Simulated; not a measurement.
# TaVH4: a trial structure relaxed, part 3 of 4

Aim: relax TaVH4 from this start, zircon type (I4_1/amd, No. 141), and see where it ends.

DFT PBE, scalar-relativistic, plane waves, PAW. The steps go on from the part before.

### 4 Full relaxation

The input, input.yaml:

```yaml
crystal:
  lattice:
    - [-2.7357440571, 2.7357440571, 3.1713909136]
    - [2.7357440571, -2.7357440571, 3.1713909136]
    - [2.7357440571, 2.7357440571, -3.1713909136]
  atoms:
    - { symbol: Ta, position: [0.75, 0.25, 0.5] }
    - { symbol: Ta, position: [0.0, 0.0, 0.0] }
    - { symbol: V, position: [0.25, 0.75, 0.5] }
    - { symbol: V, position: [0.5, 0.5, 0.0] }
    - { symbol: H, position: [0.1065381272, 0.2668427642, 0.839695363] }
    - { symbol: H, position: [0.0168427642, 0.6771474012, 0.660304637] }
    - { symbol: H, position: [0.4271474012, 0.2668427642, 0.160304637] }
    - { symbol: H, position: [0.0168427642, 0.3565381272, 0.339695363] }
    - { symbol: H, position: [0.6434618728, 0.9831572358, 0.660304637] }
    - { symbol: H, position: [0.7331572358, 0.8934618728, 0.160304637] }
    - { symbol: H, position: [0.3228525988, 0.9831572358, 0.339695363] }
    - { symbol: H, position: [0.7331572358, 0.5728525988, 0.839695363] }
basis:
  ecutwfc: 420
kpoints:
  mp_grid: { grid: [10, 10, 10] }
hamiltonian:
  xc: pbe
scf:
  occupations: { method: gaussian, width: 0.1 }
output:
  forces: true
  stress: true
  eigenvalues: true
relax:
  adjacent_minimum: "off"
  f_tol: 0.01
  max_steps: 80
  cell: { stress_tol: 0.05 }
```

Launch:

```console
dft run input.yaml --threads 1 --pin off --max-ram 2560MiB --backend cpu --events-out ev --progress --plain --runs-dir out
```

The program printed:

```text
Warning: RAYON_NUM_THREADS=1 ignored (pool sized by the plan → 1); use --threads N
Engine: dft, aarch64-unknown-linux-gnu
Pseudopotentials: kind: paw
Pseudopotential: Ta, paw, valence charge 13, recommended cutoff 420 eV (normal), Ta.paw
Pseudopotential: V, paw, valence charge 13, recommended cutoff 420 eV (normal), V.paw
Pseudopotential: H, paw, valence charge 1, recommended cutoff 420 eV (normal), H.paw
Functional definition: PBE
  parameter kappa = 0.804
  parameter beta = 0.06672455060314922
  exchange = pbe_x(kappa = kappa, mu = beta*pi^2/3)
  correlation = pbe_c(beta = beta)
Crystal: 12 atoms, lattice volume = 94.943 Å³
Basis set: ecut = 420 eV, 1827 PW (Γ), exchange–correlation on 72×72×72 points (8 copies of the dense FFT grid, shifted against one another)
Bands: 42, of which v1, the nominal top of the filled ones, is band 30 counted from 1 (29 counted from 0)
Symmetry: 16 space group operations
Space group: I41/amd (ITA 141), of the structure as read, at distance tolerance 4.6e-5 Å
k-points: 102 of 1000
Non-local potential: Ta, projectors of the file, l = 0: 3, l = 1: 2, l = 2: 2, l = 3: 1
Non-local potential: V, projectors of the file, l = 0: 3, l = 1: 2, l = 2: 3, l = 3: 1
Non-local potential: H, projectors of the file, l = 0: 2, l = 1: 1
PAW form: soft (Blöchl's): semilocal exchange-correlation on the pseudo side does not see the compensation charge
PAW one-centre angular grid: Ta, 590 points (default); XC on 64 Gauss nodes
PAW one-centre angular grid: V, 590 points (default); XC on 64 Gauss nodes
PAW one-centre angular grid: H, 110 points (default); XC on 64 Gauss nodes
Initial density: superposition of atomic densities (neutral atoms: chi_scale 0, normalization atom), corrected by the library's trained network
Initial wavefunctions: pseudopotential atomic-orbital guess
Functional: x = pbe(κ = 0.804, μ = 0.2195149727645171), c = pbe(β = 0.06672455060314922)
SCF iter   1: F=—  HF=-25814.902823 eV  |F-HF|=—  |Δ(HF+E_count)|=         —  Δρ=1.30e-2  dr2=2.23e-1  ethr=1.77e-3  ⟨swp⟩=5.9  Hψ=18133  notcnv=0  defer=3
preconditioner: auto → Kerker (q_TF=auto, 2.527 Å⁻¹)  [metal: Δε(μ)=0.005 eV  Ē_g=6.428 eV  σ=0.100 eV  W_gap=0.03  n_scr=18 (ndim 8)  ℏωp=20.2 eV  f_vac=0.000  D(μ)=5.96/eV (n_scr^D=62)]
SCF iter   2: F=—  HF=-25814.887287 eV  |F-HF|=—  |Δ(HF+E_count)|=   1.55e-2  Δρ=6.78e-3  dr2=6.89e-2  ethr=3.71e-4  ⟨swp⟩=1.0  Hψ=5100  notcnv=0  defer=3
SCF iter   3: F=—  HF=-25814.881572 eV  |F-HF|=—  |Δ(HF+E_count)|=   5.71e-3  Δρ=1.17e-3  dr2=2.33e-3  ethr=1.15e-4  ⟨swp⟩=1.1  Hψ=4060  notcnv=0  defer=3
SCF iter   4: F=—  HF=-25814.881321 eV  |F-HF|=—  |Δ(HF+E_count)|=   2.51e-4  Δρ=3.26e-4  dr2=7.51e-5  ethr=3.88e-6  ⟨swp⟩=1.7  Hψ=4265  notcnv=0  defer=3
SCF iter   5: F=—  HF=-25814.881342 eV  |F-HF|=—  |Δ(HF+E_count)|=   2.10e-5  Δρ=8.58e-5  dr2=6.72e-6  ethr=1.25e-7  ⟨swp⟩=2.0  Hψ=5504  notcnv=0  defer=3
SCF iter   6: F=—  HF=-25814.881341 eV  |F-HF|=—  |Δ(HF+E_count)|=   1.33e-6  Δρ=2.83e-5  dr2=9.14e-7  ethr=1.12e-8  ⟨swp⟩=2.1  Hψ=5668  notcnv=0  defer=3
SCF iter   7: F=-25814.881341 eV  HF=-25814.881341 eV  |F-HF|=7.82e-9  |Δ(HF+E_count)|=   3.03e-8  Δρ=5.49e-6  dr2=2.22e-8  ethr=1.67e-10  ⟨swp⟩=7.9  Hψ=17345  notcnv=0
SCF 1 converged in 7 iterations: F = -25814.881341 eV  dr2 = 2.22e-8
relax step   1: F+E_penalty+E_count = -25814.88134054 eV  Δ(F+E_penalty+E_count) = +0.000e0 eV  max|allowed force component| = 1.382e-2 eV/Å  Δτ_max = 0.0000 Å  P = -0.479 GPa  Ω = 94.943 Å³  (7 SCF iters, dr2 threshold 1.00e-7 eV, accepted)
Crystal: 12 atoms, lattice volume = 94.111 Å³
Basis set: ecut = 420 eV, 1811 PW (Γ), exchange–correlation on 72×72×72 points (8 copies of the dense FFT grid, shifted against one another)
Initial density: handed on by an earlier stage of this run
Initial wavefunctions: those handed on with the density
iter 1 solved again at ethr=6.08e-6 eV; its pass at ethr=3.10e-3 eV (dr2=3.65e-3 eV) is discarded
SCF iter   1: F=—  HF=-25814.883135 eV  |F-HF|=—  |Δ(HF+E_count)|=         —  Δρ=1.54e-3  dr2=3.61e-3  ethr=6.08e-6  ⟨swp⟩=1.5  Hψ=18676  notcnv=0
preconditioner: auto → Kerker (q_TF=auto, 2.531 Å⁻¹)  [metal: Δε(μ)=0.005 eV  Ē_g=6.465 eV  σ=0.100 eV  W_gap=0.03  n_scr=18 (ndim 8)  ℏωp=20.3 eV  f_vac=0.000  D(μ)=5.98/eV (n_scr^D=62)]
SCF iter   2: F=—  HF=-25814.882919 eV  |F-HF|=—  |Δ(HF+E_count)|=   2.15e-4  Δρ=7.46e-4  dr2=9.15e-4  ethr=6.02e-6  ⟨swp⟩=1.0  Hψ=4284  notcnv=0
SCF iter   3: F=—  HF=-25814.882839 eV  |F-HF|=—  |Δ(HF+E_count)|=   7.97e-5  Δρ=1.03e-4  dr2=1.23e-5  ethr=1.52e-6  ⟨swp⟩=1.0  Hψ=4284  notcnv=0
SCF iter   4: F=—  HF=-25814.882837 eV  |F-HF|=—  |Δ(HF+E_count)|=   2.01e-6  Δρ=3.48e-5  dr2=1.04e-6  ethr=2.04e-8  ⟨swp⟩=2.0  Hψ=5280  notcnv=0
iter 5 did not close the SCF: its close was put off for the readings that it lacked (scf_convergence_deferred on its scf_iter line)
SCF iter   5: F=-25814.882837 eV  HF=-25814.882837 eV  |F-HF|=8.41e-9  |Δ(HF+E_count)|=   7.00e-8  Δρ=5.44e-6  dr2=2.66e-8  ethr=1.73e-9  ⟨swp⟩=2.0  Hψ=5661  notcnv=0
SCF iter   6: F=-25814.882837 eV  HF=-25814.882837 eV  |F-HF|=4.29e-10  |Δ(HF+E_count)|=   2.14e-9  Δρ=1.26e-6  dr2=1.79e-9  ethr=4.44e-11  ⟨swp⟩=1.6  Hψ=10877  notcnv=0
SCF 2 converged in 6 iterations: F = -25814.882837 eV  dr2 = 1.79e-9
relax step   2: F+E_penalty+E_count = -25814.88283738 eV  Δ(F+E_penalty+E_count) = -1.497e-3 eV  max|allowed force component| = 9.951e-3 eV/Å  Δτ_max = 0.0042 Å  P = +0.582 GPa  Ω = 94.111 Å³  energy of the carried Pulay correction = +1.189e-3 eV  (6 SCF iters, dr2 threshold 9.82e-7 eV, accepted)
Crystal: 12 atoms, lattice volume = 94.505 Å³
iter 1 solved again at ethr=1.54e-6 eV; its pass at ethr=3.10e-3 eV (dr2=9.26e-4 eV) is discarded
SCF iter   1: F=—  HF=-25814.883101 eV  |F-HF|=—  |Δ(HF+E_count)|=         —  Δρ=7.80e-4  dr2=9.61e-4  ethr=1.54e-6  ⟨swp⟩=2.6  Hψ=17861  notcnv=0
preconditioner: auto → Kerker (q_TF=auto, 2.529 Å⁻¹)  [metal: Δε(μ)=0.009 eV  Ē_g=6.437 eV  σ=0.100 eV  W_gap=0.05  n_scr=18 (ndim 8)  ℏωp=20.2 eV  f_vac=0.000  D(μ)=5.98/eV (n_scr^D=62)]
SCF iter   2: F=—  HF=-25814.883036 eV  |F-HF|=—  |Δ(HF+E_count)|=   6.51e-5  Δρ=3.58e-4  dr2=2.28e-4  ethr=1.54e-6  ⟨swp⟩=1.0  Hψ=4284  notcnv=0
SCF iter   3: F=—  HF=-25814.883016 eV  |F-HF|=—  |Δ(HF+E_count)|=   2.00e-5  Δρ=6.45e-5  dr2=4.93e-6  ethr=3.81e-7  ⟨swp⟩=1.0  Hψ=4284  notcnv=0
iter 4 did not close the SCF: its close was put off for the readings that it lacked (scf_convergence_deferred on its scf_iter line)
SCF iter   4: F=-25814.883015 eV  HF=-25814.883015 eV  |F-HF|=1.55e-7  |Δ(HF+E_count)|=   9.91e-7  Δρ=2.07e-5  dr2=3.79e-7  ethr=8.21e-9  ⟨swp⟩=2.0  Hψ=5194  notcnv=0
iter 5 did not close the SCF: its close was put off for the readings that it lacked (scf_convergence_deferred on its scf_iter line)
SCF iter   5: F=-25814.883015 eV  HF=-25814.883015 eV  |F-HF|=1.46e-8  |Δ(HF+E_count)|=   4.04e-8  Δρ=4.23e-6  dr2=2.19e-8  ethr=6.31e-10  ⟨swp⟩=2.0  Hψ=5713  notcnv=0
SCF iter   6: F=-25814.883015 eV  HF=-25814.883015 eV  |F-HF|=3.57e-10  |Δ(HF+E_count)|=   1.21e-9  Δρ=1.13e-6  dr2=1.22e-9  ethr=3.65e-11  ⟨swp⟩=1.2  Hψ=11514  notcnv=0
SCF 3 converged in 6 iterations: F = -25814.883015 eV  dr2 = 1.22e-9
relax step   3: F+E_penalty+E_count = -25814.88301477 eV  Δ(F+E_penalty+E_count) = -1.774e-4 eV  max|allowed force component| = 2.399e-3 eV/Å  Δτ_max = 0.0013 Å  P = +0.025 GPa  Ω = 94.505 Å³  energy of the carried Pulay correction = +6.243e-4 eV  (6 SCF iters, dr2 threshold 9.29e-7 eV, accepted)
Crystal: 12 atoms, lattice volume = 94.509 Å³
iter 1 solved again at ethr=2.07e-9 eV; its pass at ethr=3.10e-3 eV (dr2=1.24e-6 eV) is discarded
SCF iter   1: F=—  HF=-25814.883009 eV  |F-HF|=—  |Δ(HF+E_count)|=         —  Δρ=3.26e-5  dr2=1.31e-6  ethr=2.07e-9  ⟨swp⟩=2.0  Hψ=17978  notcnv=0
preconditioner: auto → Kerker (q_TF=auto, 2.529 Å⁻¹)  [metal: Δε(μ)=0.011 eV  Ē_g=6.439 eV  σ=0.100 eV  W_gap=0.06  n_scr=18 (ndim 8)  ℏωp=20.2 eV  f_vac=0.000  D(μ)=5.98/eV (n_scr^D=62)]
SCF iter   2: F=—  HF=-25814.883014 eV  |F-HF|=—  |Δ(HF+E_count)|=   4.15e-6  Δρ=1.85e-5  dr2=4.87e-7  ethr=2.07e-9  ⟨swp⟩=1.0  Hψ=4285  notcnv=0
iter 3 did not close the SCF: its close was put off for the readings that it lacked (scf_convergence_deferred on its scf_iter line)
SCF iter   3: F=-25814.883013 eV  HF=-25814.883013 eV  |F-HF|=7.53e-9  |Δ(HF+E_count)|=   9.79e-8  Δρ=3.07e-6  dr2=1.11e-8  ethr=8.12e-10  ⟨swp⟩=1.4  Hψ=4332  notcnv=0
iter 4 did not close the SCF: its close was put off for the readings that it lacked (scf_convergence_deferred on its scf_iter line)
SCF iter   4: F=-25814.883013 eV  HF=-25814.883013 eV  |F-HF|=3.42e-10  |Δ(HF+E_count)|=   5.14e-9  Δρ=1.12e-6  dr2=1.21e-9  ethr=1.85e-11  ⟨swp⟩=2.2  Hψ=5915  notcnv=0
iter 5 did not close the SCF: its close was put off for the readings that it lacked (scf_convergence_deferred on its scf_iter line)
SCF iter   5: F=-25814.883013 eV  HF=-25814.883013 eV  |F-HF|=2.04e-10  |Δ(HF+E_count)|=  4.00e-11  Δρ=4.43e-7  dr2=2.57e-10  ethr=2.02e-12  ⟨swp⟩=2.0  Hψ=5361  notcnv=0
SCF iter   6: F=-25814.883013 eV  HF=-25814.883013 eV  |F-HF|=1.09e-11  |Δ(HF+E_count)|=  2.91e-11  Δρ=1.01e-7  dr2=1.09e-11  ethr=1.00e-12  ⟨swp⟩=2.0  Hψ=10231  notcnv=0
SCF 4 converged in 6 iterations: F = -25814.883013 eV  dr2 = 1.09e-11
relax step   4: F+E_penalty+E_count = -25814.88301346 eV  Δ(F+E_penalty+E_count) = +1.302e-6 eV  max|allowed force component| = 1.444e-3 eV/Å  Δτ_max = 0.0001 Å  P = +0.011 GPa  Ω = 94.509 Å³  energy of the carried Pulay correction = +6.185e-4 eV  (6 SCF iters, dr2 threshold 1.12e-8 eV, accepted)
Initial wavefunctions: pseudopotential atomic-orbital guess (no wavefunctions were taken with the density)
iter 1 solved again at ethr=3.85e-8 eV; its pass at ethr=3.10e-3 eV (dr2=2.31e-5 eV) is discarded
SCF iter   1: F=—  HF=-25814.882442 eV  |F-HF|=—  |Δ(HF+E_count)|=         —  Δρ=1.91e-5  dr2=3.65e-8  ethr=3.85e-8  ⟨swp⟩=3.0  Hψ=27945  notcnv=0
SCF iter   2: F=—  HF=-25814.882446 eV  |F-HF|=—  |Δ(HF+E_count)|=   3.91e-6  Δρ=1.02e-5  dr2=9.81e-9  ethr=6.09e-11  ⟨swp⟩=2.0  Hψ=7380  notcnv=0
iter 3 did not close the SCF: its close was put off for the readings that it lacked (scf_convergence_deferred on its scf_iter line)
SCF iter   3: F=-25814.882446 eV  HF=-25814.882446 eV  |F-HF|=1.60e-10  |Δ(HF+E_count)|=   5.17e-8  Δρ=6.52e-7  dr2=8.30e-11  ethr=1.63e-11  ⟨swp⟩=2.0  Hψ=5664  notcnv=0
iter 4 did not close the SCF: its close was put off for the readings that it lacked (scf_convergence_deferred on its scf_iter line)
SCF iter   4: F=-25814.882446 eV  HF=-25814.882446 eV  |F-HF|=7.28e-12  |Δ(HF+E_count)|=  2.07e-10  Δρ=1.02e-7  dr2=5.31e-12  ethr=1.00e-12  ⟨swp⟩=1.0  Hψ=4302  notcnv=0
iter 5 did not close the SCF: its close was put off for the readings that it lacked (scf_convergence_deferred on its scf_iter line)
SCF iter   5: F=-25814.882446 eV  HF=-25814.882446 eV  |F-HF|=1.82e-11  |Δ(HF+E_count)|=  1.82e-11  Δρ=2.50e-8  dr2=7.06e-13  ethr=1.00e-12  ⟨swp⟩=1.0  Hψ=4284  notcnv=0
iter 6 did not close the SCF: its close was put off for the readings that it lacked (scf_convergence_deferred on its scf_iter line)
SCF iter   6: F=-25814.882446 eV  HF=-25814.882446 eV  |F-HF|=0.00e0  |Δ(HF+E_count)|=  1.46e-11  Δρ=8.27e-9  dr2=5.59e-14  ethr=1.00e-12  ⟨swp⟩=1.0  Hψ=4284  notcnv=0
SCF iter   7: F=-25814.882446 eV  HF=-25814.882446 eV  |F-HF|=0.00e0  |Δ(HF+E_count)|=  1.09e-11  Δρ=2.45e-9  dr2=6.98e-15  ethr=1.00e-12  ⟨swp⟩=2.0  Hψ=9534  notcnv=0
SCF 5 converged in 7 iterations: F = -25814.882446 eV  dr2 = 6.98e-15
relax step   5: F+E_penalty+E_count = -25814.88244558 eV  Δ(F+E_penalty+E_count) = +5.679e-4 eV  max|allowed force component| = 1.452e-3 eV/Å  Δτ_max = 0.0000 Å  P = +0.007 GPa  Ω = 94.509 Å³  stress off target by 3.86e-2 GPa  SCF on the basis re-selected at this cell (its energy is not comparable with the rows above)  (7 SCF iters)
basis re-selected at this cell: Δ(F+E_penalty+E_count) = +5.679e-4 eV, ΔP = -0.004 GPa vs the last step (what re-selecting the basis moved, of the pressure what is left beyond the Pulay correction that the steps carried, after the strain that the cell walked since its last selection, with what the two solves' SCF thresholds leave and, on support functions, any second-order correction that the steps lacked; it is no measure of the basis error at this ecutwfc). This SCF's stress stands 3.86e-2 GPa from its target on what of the cell is left free (relax.cell.stress_tol is 5.00e-2 GPa) and its largest allowed force component is 1.45e-3 eV/Å (relax.f_tol is 1.00e-2 eV/Å): within both
SCF converged after 7 iterations
Free energy (F): -25814.882446 eV
Harris-Foulkes:  -25814.882446 eV  (|F-HF|=0.00e0)
Internal energy: -25814.852530 eV  (E = F + TS)
E sigma→0 (E₀):  -25814.867488 eV
Entropy (-TS):   -0.029916 eV (-2.493 meV/atom)
Fermi energy:    13.131239 eV
--- Per-component energies (eV) ---
  E_band       = -751.007104
  E_kinetic    = 1521.001057
  E_local      = -3840.710794  (includes V_loc(G=0)·N_el)
  E_nonlocal   = -47.152159
  E_hartree    = 1540.847283
  E_xc         = -771.519451
  E_vxc        = -834.371208  (∫ρ·V_xc dr)
  E_paw        = -19025.832252  (= ΣΔE_a)
  E_vpaw       = -631.459443  (= ΣTr[D̂ρ^β])
  E_aug_tail   = -0.009127  (compensation charges beyond the density's cutoff)
  E_ewald      = -5191.477087
  E_smearing   = -0.029916  (= −TS)
  E_closure    = -0.000000  (closes the sum)
  Σ components = -25814.882446   (vs F -25814.882446, Δ=0.00e0)
--- Forces (eV/Å), atoms counted from 1 ---
  atom   1  Ta     0.00000000    -0.00000000     0.00000000
  atom   2  Ta     0.00000000     0.00000000     0.00000000
  atom   3  V     -0.00000000    -0.00000000     0.00000000
  atom   4  V     -0.00000000     0.00000000     0.00000000
  atom   5  H     -0.00000000    -0.00084241    -0.00145166
  atom   6  H      0.00084241    -0.00000000    -0.00145166
  atom   7  H      0.00000000     0.00084241    -0.00145166
  atom   8  H     -0.00084241     0.00000000    -0.00145166
  atom   9  H      0.00000000     0.00084241     0.00145166
  atom  10  H      0.00084241    -0.00000000     0.00145166
  atom  11  H      0.00000000    -0.00084241     0.00145166
  atom  12  H     -0.00084241     0.00000000     0.00145166
  max |Σ_I F_I| component: 6.07e-18 eV/Å
--- Stress (GPa, compression-positive) ---
       -0.008165       0.000000       0.000000
        0.000000      -0.008165       0.000000
        0.000000       0.000000       0.038564
  P = ⅓ Tr σ = 0.0074 GPa (0.074 kbar)
--- Band table (eV; the first three rows and the last of 102) ---
  k-point 0: bands = ["-55.4682", "-55.4366", "-51.2945", "-51.2794", "-25.2261", "-25.1976", "-25.1769", "-25.1769", "-25.1208", "-25.1208", "-22.1859", "-22.1859", "-22.0410", "-21.9442", "-21.9442", "-21.9217", "1.7286", "5.2220", "5.8087", "6.6259", "7.9485", "7.9485", "7.9577", "7.9577", "9.7373", "12.1075", "12.3080", "12.6165", "12.6165", "13.4324", "13.4324", "13.7046", "14.0748", "14.2790", "14.2995", "14.7099", "14.9611", "14.9611", "15.4495", "16.3811", "16.5105", "17.0106"]
  k-point 1: bands = ["-55.4675", "-55.4374", "-51.2942", "-51.2798", "-25.2267", "-25.2023", "-25.1755", "-25.1717", "-25.1221", "-25.1211", "-22.1862", "-22.1803", "-22.0541", "-21.9506", "-21.9338", "-21.9181", "1.8364", "5.2406", "5.8566", "6.6603", "7.7242", "7.7957", "7.9075", "7.9215", "9.7734", "12.0977", "12.2195", "12.5786", "12.6225", "13.2897", "13.3382", "13.8965", "14.0456", "14.3253", "14.3958", "14.7738", "14.9123", "14.9819", "15.3132", "16.3965", "16.6042", "16.9393"]
  k-point 2: bands = ["-55.4652", "-55.4396", "-51.2931", "-51.2809", "-25.2280", "-25.2105", "-25.1715", "-25.1619", "-25.1258", "-25.1222", "-22.1862", "-22.1639", "-22.0819", "-21.9691", "-21.9140", "-21.9088", "2.1536", "5.2751", "5.9970", "6.7598", "7.1551", "7.4238", "7.7562", "7.8403", "9.8414", "11.9159", "12.0798", "12.4614", "12.6753", "13.1246", "13.2806", "13.9636", "14.1381", "14.3961", "14.4758", "14.5083", "14.9006", "15.1987", "15.2527", "16.2547", "16.9196", "17.1050"]
  k-point 101: bands = ["-55.4524", "-55.4524", "-51.2870", "-51.2870", "-25.2122", "-25.2122", "-25.1881", "-25.1881", "-25.1117", "-25.1117", "-22.2164", "-22.2164", "-21.9834", "-21.9834", "-21.9124", "-21.9124", "3.8876", "3.8876", "5.3628", "5.3628", "7.6473", "7.6473", "8.9787", "8.9787", "11.6437", "11.6437", "12.2320", "12.2320", "12.3510", "12.3510", "12.5317", "12.5317", "13.0951", "13.0951", "14.0848", "14.0848", "15.2468", "15.2468", "15.6078", "15.6078", "17.5467", "17.5467"]
--- Relaxed structure (4 steps of the walk, 4 accepted, 1 SCFs on fresh bases) ---
  F+E_penalty+E_count = -25814.88244558 eV   max|allowed force component| = 1.452e-3 eV/Å   (the final SCF, on the basis selected at the relaxed cell)
  cell:  # Å, volume = 94.5089 Å³
    - [-2.727613070761403, 2.727613070761403, 3.1757554239140036]
    - [2.727613070761403, -2.727613070761403, 3.1757554239140036]
    - [2.727613070761403, 2.727613070761403, -3.1757554239140036]
  atoms:
    - { symbol: Ta, position: [0.75, 0.25, 0.5] }
    - { symbol: Ta, position: [1.4460097929686682e-20, 1.1303239768845606e-23, 1.6512908217047186e-21] }
    - { symbol: V, position: [0.25, 0.75, 0.5] }
    - { symbol: V, position: [0.5, 0.5, 1.6512908217055146e-21] }
    - { symbol: H, position: [0.10679262797154432, 0.2666017376481706, 0.8401908903233737] }
    - { symbol: H, position: [0.016601737648170477, 0.6764108473247968, 0.6598091096766263] }
    - { symbol: H, position: [0.4264108473247967, 0.2666017376481705, 0.15980910967662626] }
    - { symbol: H, position: [0.01660173764817052, 0.35679262797154426, 0.34019089032337374] }
    - { symbol: H, position: [0.6432073720284557, 0.9833982623518295, 0.6598091096766263] }
    - { symbol: H, position: [0.7333982623518296, 0.8932073720284559, 0.15980910967662623] }
    - { symbol: H, position: [0.3235891526752033, 0.9833982623518295, 0.3401908903233738] }
    - { symbol: H, position: [0.7333982623518294, 0.5735891526752032, 0.8401908903233737] }
```

Wall time 2 min (1 thread of Arm Neoverse V1, shared host); peak memory 0.59 GiB.

Relaxation path:

| step | energy from step 1 (eV/cell) | largest force component (eV/Å) | pressure (GPa) | volume (Å³) |
| --- | --- | --- | --- | --- |
| 1 | 0.0000 | 0.0138 | -0.48 | 94.94 |
| 2 | -0.0015 | 0.0100 | 0.58 | 94.11 |
| 3 | -0.0017 | 0.0024 | 0.02 | 94.50 |
| 4 | -0.0017 | 0.0014 | 0.01 | 94.51 |
| 5 | -0.0011 | 0.0015 | 0.01 | 94.51 |

Step 1 is the start. Step 5 repeats the geometry before it on a plane-wave basis chosen anew for that cell, so its energy need not be comparable with the rows above.

Lengths and angles in the start's conventional setting:

|  | before | after | change |
| --- | --- | --- | --- |
| a (Å) | 5.471 | 5.455 | -0.3 % |
| b (Å) | 5.471 | 5.455 | -0.3 % |
| c (Å) | 6.343 | 6.352 | +0.1 % |
| volume (Å³/atom) | 7.91 | 7.88 | -0.5 % |
| shortest distance (Å) | 1.719 | 1.720 | 0.0 % |
| space group (0.01 Å) | I4_1/amd | I4_1/amd | same |

Forces and stress were held to the start's 16 operations: a distortion of lower symmetry was not tested.

[end of part 3 of 4]
